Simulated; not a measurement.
# ThS (antiNiAs): from the first guess to the electronic structure, part 4 of 4

What volume does ThS (antiNiAs) take, and is it a metal or an insulator at this level? The pressure is brought towards zero step by step, and the electronic structure follows. The cell was built by placing the elements on the sites of a structure type; the runs don't test whether it is the stable form.

DFT PBEsol, scalar-relativistic, plane waves, PAW.

**10. Bands and density of states at the final cell**

The input, input.yaml:

```yaml
crystal:
  lattice:
    - [3.8420251871, 0.0, 0.0]
    - [-1.9210125935, 3.327291414, 0.0]
    - [0.0, 0.0, 7.1515626117]
  atoms:
    - { symbol: Th, position: [0.3333333333, 0.6666666667, 0.25] }
    - { symbol: Th, position: [0.6666666667, 0.3333333333, 0.75] }
    - { symbol: S, position: [0.0, 0.0, 0.0] }
    - { symbol: S, position: [0.0, 0.0, 0.5] }
basis:
  ecutwfc: 420
  ecutrho_ratio: 4
kpoints:
  mp_grid: { grid: [10, 10, 4] }
  band_path:
    path:
      - [[0.0, 0.0, 0.0], [0.5, 0.0, 0.0], [0.33333333, 0.33333333, 0.0], [0.0, 0.0, 0.0], [0.0, 0.0, 0.5], [0.5, 0.0, 0.5], [0.33333333, 0.33333333, 0.5], [0.0, 0.0, 0.5]]
      - [[0.5, 0.0, 0.5], [0.5, 0.0, 0.0]]
      - [[0.33333333, 0.33333333, 0.5], [0.33333333, 0.33333333, 0.0]]
    npoints: 14
hamiltonian:
  xc: pbesol
scf:
  occupations: { method: gaussian, width: 0.05 }
  n_extra_bands: 17
output:
  forces: true
  stress: true
  eigenvalues: true
  populations: true
  hubbard: { sites: [{ species: Th, l: f }] }
  dos: { projected: true, de: 0.02, nscf_kmesh: { grid: [15, 15, 6] } }
  bader: false
  write_density: true
  write_potential: true
  elf: true
  volumetric_format: npy
```

On the command line:

```sh
dft run input.yaml --threads 4 --pin off --max-ram 4096MiB --backend cpu --events-out ev --progress --plain --runs-dir out
```

Log:

```text
Warning: RAYON_NUM_THREADS=4 ignored (pool sized by the plan → 4); use --threads N
Th: projections on atomic orbitals take those of the free atom [Xe 4f14 5d10] 5f0 6s2 6p6 6d2 7s2, of charge +0.00 (hamiltonian.pseudopotentials.projection_atoms); the dataset's partial waves leave at most 9.8e-5 of an orbital's norm unspanned inside its sphere
scf.n_extra_bands = 17 over 18 filled bands (N_el = 36.0): the run solves 35 bands
Engine: dft, aarch64-unknown-linux-gnu
Pseudopotentials: kind: paw
Pseudopotential: Th, paw, valence charge 12, recommended cutoff 420 eV (normal), Th.paw
Pseudopotential: S, paw, valence charge 6, recommended cutoff 420 eV (normal), S.paw
Functional definition: PBEsol
  exchange = pbesol_x
  correlation = pbesol_c
Crystal: 4 atoms, lattice volume = 91.422 Å³
Basis set: ecut = 420 eV, 1799 PW (Γ), exchange–correlation on 54×54×96 points (8 copies of the dense FFT grid, shifted against one another)
Bands: 35, of which v1, the nominal top of the filled ones, is band 18 counted from 1 (17 counted from 0)
Symmetry: 24 space group operations
Space group: P63/mmc (ITA 194), of the structure as read, at distance tolerance 4.5e-5 Å
k-points: 42 of 400
Non-local potential: Th, projectors of the file, l = 0: 3, l = 1: 2, l = 2: 2, l = 3: 3
Non-local potential: S, projectors of the file, l = 0: 2, l = 1: 2, l = 2: 2
PAW form: soft (Blöchl's): semilocal exchange-correlation on the pseudo side does not see the compensation charge
PAW frozen core: Th, regenerated for the run's functional, and the local potential with it (the file was generated under x = pbe(κ = 0.804, μ = 0.2195149727645171), c = pbe(β = 0.06672455060314922))
PAW frozen core: S, regenerated for the run's functional, and the local potential with it (the file was generated under x = pbe(κ = 0.804, μ = 0.2195149727645171), c = pbe(β = 0.06672455060314922))
PAW one-centre angular grid: Th, 590 points (default); XC on 64 Gauss nodes
PAW one-centre angular grid: S, 110 points (default); XC on 64 Gauss nodes
Initial density: superposition of atomic densities (neutral atoms: chi_scale 0, normalization atom), corrected by the library's trained network
Initial wavefunctions: pseudopotential atomic-orbital guess
Functional: x = pbesol(κ = 0.804, μ = 0.12345679012345678), c = pbesol(β = 0.046)
SCF iter   1: F=—  HF=-27889.412979 eV  |F-HF|=—  |Δ(HF+E_count)|=         —  Δρ=4.48e-3  dr2=1.38e-2  ethr=1.77e-3  ⟨swp⟩=5.7  Hψ=6026  notcnv=0  defer=41
preconditioner: auto → Kerker (q_TF=auto, 2.336 Å⁻¹)  [metal: Δε(μ)=0.013 eV  Ē_g=12.637 eV  σ=0.050 eV  W_gap=0.15  n_scr=22 (ndim 8)  ℏωp=22.0 eV  f_vac=0.000  D(μ)=3.38/eV (n_scr^D=34)]
SCF iter   2: F=—  HF=-27889.411174 eV  |F-HF|=—  |Δ(HF+E_count)|=   1.81e-3  Δρ=2.44e-3  dr2=3.93e-3  ethr=3.84e-5  ⟨swp⟩=1.5  Hψ=2157  notcnv=0  defer=88
SCF iter   3: F=—  HF=-27889.411649 eV  |F-HF|=—  |Δ(HF+E_count)|=   4.76e-4  Δρ=4.41e-4  dr2=2.29e-4  ethr=1.09e-5  ⟨swp⟩=2.5  Hψ=1502  notcnv=0  defer=88
SCF iter   4: F=—  HF=-27889.411621 eV  |F-HF|=—  |Δ(HF+E_count)|=   2.82e-5  Δρ=1.33e-4  dr2=1.61e-5  ethr=6.35e-7  ⟨swp⟩=2.2  Hψ=1377  notcnv=0  defer=88
SCF iter   5: F=—  HF=-27889.411651 eV  |F-HF|=—  |Δ(HF+E_count)|=   2.99e-5  Δρ=2.34e-5  dr2=3.85e-7  ethr=4.47e-8  ⟨swp⟩=2.8  Hψ=1664  notcnv=0  defer=88
SCF iter   6: F=-27889.411651 eV  HF=-27889.411651 eV  |F-HF|=1.11e-8  |Δ(HF+E_count)|=   1.89e-8  Δρ=5.14e-6  dr2=2.26e-8  ethr=2.78e-10  ⟨swp⟩=14.1  Hψ=9908  notcnv=0
SCF 1 converged in 6 iterations: F = -27889.411651 eV  dr2 = 2.26e-8
NSCF: frozen V_eff on 129 k-points
NSCF: frozen V_eff on 108 k-points
SCF converged after 6 iterations
Free energy (F): -27889.411651 eV
Harris-Foulkes:  -27889.411651 eV  (|F-HF|=1.11e-8)
Internal energy: -27889.407200 eV  (E = F + TS)
E sigma→0 (E₀):  -27889.409426 eV
Entropy (-TS):   -0.004451 eV (-1.113 meV/atom)
Fermi energy:    14.935880 eV
--- Per-component energies (eV) ---
  E_band       = 45.766464
  E_kinetic    = 674.532669
  E_local      = -767.704440  (includes V_loc(G=0)·N_el)
  E_nonlocal   = 379.477151
  E_hartree    = 201.528261
  E_xc         = -968.612842
  E_vxc        = -536.402960  (∫ρ·V_xc dr)
  E_paw        = -24918.099468  (= ΣΔE_a)
  E_vpaw       = -107.193252  (= ΣTr[D̂ρ^β])
  E_aug_tail   = 0.000002  (compensation charges beyond the density's cutoff)
  E_ewald      = -2490.927089
  E_core_change = 0.398556  (= ΣΔE_core)
  E_smearing   = -0.004451  (= −TS)
  E_closure    = -0.000000  (closes the sum)
  Σ components = -27889.411651   (vs F -27889.411651, Δ=0.00e0)
--- Forces (eV/Å), atoms counted from 1 ---
  atom   1  Th     0.00000000    -0.00000000     0.00000000
  atom   2  Th    -0.00000000     0.00000000    -0.00000000
  atom   3  S      0.00000000    -0.00000000     0.00000000
  atom   4  S      0.00000000     0.00000000     0.00000000
  max |Σ_I F_I| component: 1.85e-17 eV/Å
--- Stress (GPa, compression-positive) ---
        0.018955       0.000000       0.000000
        0.000000       0.018955      -0.000000
        0.000000      -0.000000       0.017317
  P = ⅓ Tr σ = 0.0184 GPa (0.184 kbar)
--- Band table (eV; the first three rows and the last of 42) ---
  k-point 0: bands = ["-24.8165", "-24.7785", "-4.3027", "-2.7705", "-2.3711", "-2.3711", "-2.3352", "-2.3352", "0.0712", "2.6874", "7.7712", "10.4774", "10.4774", "10.4998", "10.4998", "11.5259", "13.2607", "14.4145", "14.8369", "14.9500", "14.9500", "15.7931", "15.7931", "16.5471", "16.5471", "16.7912", "16.7912", "16.9019", "17.4113", "17.4113", "17.6266", "17.8333", "17.8333", "17.8391", "17.8562"]
  k-point 1: bands = ["-24.8110", "-24.7841", "-4.1415", "-3.1040", "-2.3658", "-2.3658", "-2.3404", "-2.3404", "0.5206", "2.3027", "8.2305", "10.4638", "10.4638", "10.4793", "10.4793", "10.6581", "13.9424", "14.7146", "14.9132", "15.1738", "15.1738", "15.9478", "15.9478", "16.3754", "16.3854", "16.3854", "16.7261", "16.7261", "17.3847", "17.4865", "17.4865", "17.8013", "17.8013", "17.8047", "17.8416"]
  k-point 2: bands = ["-24.7976", "-24.7976", "-3.6941", "-3.6941", "-2.3531", "-2.3531", "-2.3531", "-2.3531", "1.4344", "1.4344", "9.3298", "9.3298", "10.4548", "10.4548", "10.4548", "10.4548", "14.9558", "14.9558", "15.1401", "15.1401", "15.6986", "15.6986", "15.6986", "15.6986", "16.4994", "16.4994", "16.4994", "16.4994", "17.3995", "17.3995", "17.6696", "17.6696", "17.6696", "17.6696", "17.8476"]
  k-point 41: bands = ["-24.7189", "-24.7189", "-3.6993", "-3.6993", "-3.2357", "-3.2357", "-2.7759", "-2.7759", "1.4892", "1.4892", "8.5957", "8.5957", "10.0165", "10.0165", "11.1452", "11.1452", "14.7794", "14.7794", "15.6199", "15.6199", "16.3306", "16.3306", "16.6812", "16.6812", "17.0718", "17.0718", "17.3522", "17.3522", "17.5897", "17.5897", "18.0558", "18.0558", "18.4042", "18.4042", "19.2849"]
--- Löwdin populations: 4 sites ---
  site symbol       q [e]
     0     Th     11.9966
     1     Th     11.9966
     2      S      5.8904
     3      S      5.8904
  spilling = 0.006280 (of n_electrons = 36.000000)
--- Occupation matrices: 2 shells (Löwdin-built; ε = 2.00e-2, provisional) ---
  Th0 f_5F: site group D3h (-6m2)
  Th0 f_5F -      Tr n = 0.3647  λ = 0.028 0.043 0.043 0.060 0.063 0.063 0.064  [7× z3 0.14 E''(0.29)]
  Th1 f_5F: site group D3h (-6m2)
  Th1 f_5F -      Tr n = 0.3647  λ = 0.028 0.043 0.043 0.060 0.063 0.063 0.064  [7× z3 0.14 E''(0.29)]
  Tr n, λ and their labels are of the run-group-symmetrised matrices; stabiliser: 48 of 48 elements of G0×{1,Θ} (closed), max defect 4.6e-16 at τ = 4.2e-3
```

It took 8 s on 4 threads of Arm Neoverse V2, shared host; peak memory 0.57 GiB.

Read off: volume 22.856 Å³/atom, pressure 0.02 GPa, a metal on this mesh.

Levels next to the Fermi level at the named points, in eV from the Fermi level:

```tsv
point	filled	empty
Γ	-1.68 -0.52 -0.10	0.01 0.01 0.86
M	-3.66 -2.26 -0.26	1.14 1.19 1.44
K	-4.73 -0.17 -0.17	0.33 1.26 1.26
A	-4.48 -4.48 -4.48	0.02 0.02 0.20
L	-4.56 -0.82 -0.82	1.39 1.39 1.54
H	-4.89 -3.75 -3.75	0.08 0.08 0.48
```

Bands that cross the Fermi level on the path (counted from 0), with the number of crossings: 16: 6, 17: 10, 18: 3.

States per cell in windows of 1 eV (zero at the Fermi level), total and by projection:

```tsv
from	to	total	Th 5f	Th 6d	S 3p
-7	-6	1.56	0.04	0.36	0.90
-6	-5	4.01	0.10	1.01	2.49
-5	-4	5.22	0.27	1.01	3.64
-4	-3	1.20	0.10	0.08	0.94
-3	-2	0.04	0.00	0.03	0.00
-2	-1	1.38	0.13	1.05	0.07
-1	0	2.41	0.67	1.33	0.15
0	1	3.82	1.90	1.38	0.15
1	2	9.56	7.37	1.51	0.12
```

How the shells are filled (orbitals counted by the eigenvalues of the occupation matrices):

```tsv
shell	channel	electrons	over 0.8	0.2 to 0.8	under 0.2
Th 5f (atom 1)	each spin	0.36	0	0	7
```

Density in a lattice plane of the grid's cell (edges 3.84 and 7.15 Å, at 0.000 of the third edge), which holds S.

Ten even steps from ' ' (-0.03 e/Å³) to '@' (1.07 e/Å³):
```
##@@@@==::......::==@@@@
@@%%++--::......::--++%%
====--::::::::::::::--==
::....::::======::::....
......::--++**++--::....
::....::::======::::....
====--::::::::::::::--==
@@%%++--::......::--++%%
##@@@@==::......::==@@@@
  **@@++::......::++@@**
##@@@@==::......::==@@@@
@@%%++--::......::--++%%
====--::::::::::::::--==
::....::::======::::....
......::--++**++--::....
::....::::======::::....
====--::::::::::::::--==
@@%%++--::......::--++%%
##@@@@==::......::==@@@@
  **@@++::......::++@@**
```
Columns run along the first of these edges and rows up along the second, over one cell in 12 and 20 even steps from the bottom left corner. Atoms in the plane (fractional): S at (0.00, 0.00), S at (0.00, 0.50).

ELF in the same plane.

Ten even steps from '0' (0.03) to '9' (0.83):
```
369951015996
999621012699
886212221268
432125653123
111147864111
432125653123
886212221268
999621012699
369951015996
029962126992
369951015996
999621012699
886212221268
432135652123
111146874111
432135652123
886212221268
999621012699
369951015996
029962126992
```
Columns run along the first of these edges and rows up along the second, over one cell in 12 and 20 even steps from the bottom left corner. Atoms in the plane (fractional): S at (0.00, 0.00), S at (0.00, 0.50).

Both are smooth fields of the valence electrons: close to the nuclei they are not physical.

Maxima of ELF outside the ion cores: 0.85 in the shell around S, 0.9 Å from S; 0.57 between the atoms, 2.1 Å from Th.

ELF in the plane through atom 1 (Th) and two of its nearest S neighbours, 7.2 Å on a side, that atom in the middle and its first bond to the right.

Ten even steps from ' ' (0.01) to '@' (0.83):
```
==%%@@@@@@@@**::..==%%@@@@@@@@@@##--..==%%@@@@@@@@
##@@**::--##@@++::++@@@@**==##@@@@==::##@@**::--%%
%%%%--    ++@@**::**@@%%..  --@@@@==--%%@@--    ++
**@@##====%%@@++::++@@@@##++%%@@%%==::**@@##====@@
--**@@@@@@%%**::..==##@@@@@@@@@@##::..--**@@@@@@%%
::..::====--::....::::--==++====::........::----::
++::......::::::..::::====--::..  ..::==++++++==--
++--....::--::::::++%%@@@@@@%%==..::**@@@@@@@@@@%%
::::..::::::::..==%%@@++::++@@%%--::##@@@@++**%%@@
::......::......==@@##      ##@@==--%%@@**    **@@
++==::....::....--%%@@++::++@@%%----##@@%%**++@@@@
##++::..--++==::..==%%@@@@@@%%++::::++%%@@@@@@@@@@
##++::--**%%%%##--::::==++==--::....::--==++++++==
++--::++%%@@@@@@##--........::::::..::::----::....
::::--**@@@@@@%%##==::..::::--::::--**%%@@@@@@**--
....--++######**==::..::::::::..::**@@@@====##@@**
--::::--------::::........::....::**@@++    --@@%%
++--::....::==++++==::....::......++@@##--::**@@##
##++::..::++##%%%%##==::::====--::::**@@@@@@@@%%==
```
Atoms in the plane (Å from the middle): Th (2.6, -2.8), Th (0.0, 0.0), Th (3.1, 2.8), S (2.8, 0.0), Th (-2.6, 2.8), S (0.3, 2.8).

**11. Results**

The summary covers parts 1 to 4. Changes of volume or cell count from the first structure of part 1.

| quantity | value |
| --- | --- |
| space group | P6_3/mmc (No. 194) |
| conventional cell | a = 3.842 Å, b = 3.842 Å, c = 7.152 Å, α = 90.00°, β = 90.00°, γ = 120.00° |
| volume | 22.856 Å³/atom |
| pressure | 0.02 GPa |
| gap | none (metal) |
| states at the Fermi level | 2.5 per eV per cell |
| highest ELF outside the cores | 0.85, about 0.9 Å from S |

In words: Over the 7 runs shown the cell moved from 27.95 to 22.86 Å³/atom, a change of -18.2 %, where the pressure is zero within 0.02 GPa. Relaxing shape and atoms at fixed volume gained 186 meV/atom in step 3. The shape changed strongly (edges by -15, -15, +13 %), so the end may no longer be the structure type named at the start. Bands cross the Fermi level, so it is a metal at this level; the largest share of the states at the Fermi level is Th 5f (44 % of the projected weight, then Th 6d with 42 %). Spin–orbit coupling is left out, though the cell holds Th; in elements this heavy it can shift levels and gaps by tenths of an eV.
